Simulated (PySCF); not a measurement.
# CH7FOSi2: the cost of one run

Method: levels as typed in each script, gas phase, geometry from GFN2-xTB; program: PySCF 2.14.0.

**1. The system as given**

SMILES `O[SiH2]C[SiH2]F`, 12 atoms, charge 0, spin multiplicity 1.

Bond lengths: O1–Si2 1.627 Å, O1–H6 0.953 Å, Si2–C3 1.900 Å, Si2–H7 1.466 Å, Si2–H8 1.455 Å, C3–Si4 1.886 Å, C3–H9 1.092 Å, C3–H10 1.091 Å, Si4–F5 1.617 Å, Si4–H11 1.456 Å, Si4–H12 1.455 Å. Angles: Si2–O1–H6 122.6°, O1–Si2–C3 111.8°, O1–Si2–H7 110.2°, O1–Si2–H8 101.0°, C3–Si2–H7 108.6°, C3–Si2–H8 112.3°, H7–Si2–H8 112.9°, Si2–C3–Si4 114.7°, Si2–C3–H9 109.4°, Si2–C3–H10 108.9°, Si4–C3–H9 108.7°, Si4–C3–H10 108.9°, H9–C3–H10 105.8°, C3–Si4–F5 107.7°, C3–Si4–H11 113.0°, C3–Si4–H12 113.2°, F5–Si4–H11 103.8°, F5–Si4–H12 104.3° and more.

Coordinates:

```xyz
12
charge 0, multiplicity 1
O     2.90670   -0.50972    0.08188
Si    1.58344    0.43248   -0.01385
C    -0.01601   -0.59246    0.01482
Si   -1.60513    0.42344   -0.00536
F    -2.85018   -0.60860    0.01024
H     3.06555   -1.23538   -0.51548
H     1.61117    1.21940   -1.25079
H     1.73627    1.24893    1.18110
H    -0.02617   -1.27425   -0.83838
H    -0.01325   -1.22703    0.90283
H    -1.78732    1.17029   -1.24173
H    -1.78858    1.22502    1.19526
```

**2. Excited states (wB97X/cc-pvdz)**

Input file input.py:

```python
import numpy as np
from pyscf import gto, scf, dft, tdscf
from pyscf.scf import atom_ks, atom_hf
from scipy.linalg import block_diag

def solve(mol, dm0=None, hcore=None):
    mf = (dft.UKS if mol.spin else dft.RKS)(mol, xc='wb97x')
    mf.grids.level = 3
    mf = mf.density_fit(auxbasis='def2-universal-jkfit')
    mf.conv_tol, mf.max_cycle = 1e-8, 80
    if hcore is not None:
        mf.get_hcore = lambda *args: hcore
    mf.kernel(dm0)
    if not mf.converged:
        mf = mf.newton().run(mf.mo_coeff, mf.mo_occ, max_cycle=30)
    assert mf.converged, 'SCF not converged'
    return mf

mol = gto.M(atom='''
O      2.90670    -0.50972     0.08188
Si     1.58344     0.43248    -0.01385
C     -0.01601    -0.59246     0.01482
Si    -1.60513     0.42344    -0.00536
F     -2.85018    -0.60860     0.01024
H      3.06555    -1.23538    -0.51548
H      1.61117     1.21940    -1.25079
H      1.73627     1.24893     1.18110
H     -0.02617    -1.27425    -0.83838
H     -0.01325    -1.22703     0.90283
H     -1.78732     1.17029    -1.24173
H     -1.78858     1.22502     1.19526
''', basis='cc-pvdz', charge=0, spin=0, verbose=4)
mf = solve(mol)
td = mf.TDA()
td.nstates, td.singlet, td.conv_tol = 6, True, 1e-5
td.kernel()
td.analyze()
x, y = np.array([p[0] for p in td.xy]), np.array([p[1] + 0 * p[0] for p in td.xy])
f, mu = td.oscillator_strength(), td.transition_dipole()
nto = [td.get_nto(state=i + 1, verbose=4) for i in range(len(td.e))]
# spherically averaged free atoms, for the promolecule
atm = atom_ks.get_atm_nrks(mol, xc='wb97x')
pro = block_diag(*[(atm[a[0]][2] * atm[a[0]][3]) @ atm[a[0]][2].T for a in mol._atom])
np.savez('result.npz', e=td.e, f=f, ok=td.converged, w=[n[0] for n in nto], nto=[n[1] for n in nto], x=x, y=y, c=mf.mo_coeff, occ=mf.mo_occ, eps=mf.mo_energy, pro=pro, mu=mu)
```

Run with:

```
$ OMP_NUM_THREADS=1 python input.py
```

Q: Estimate wall time and peak memory on 1 thread of Arm Neoverse V2, shared host.

About 5.4 min, with a peak of 0.66 GiB.
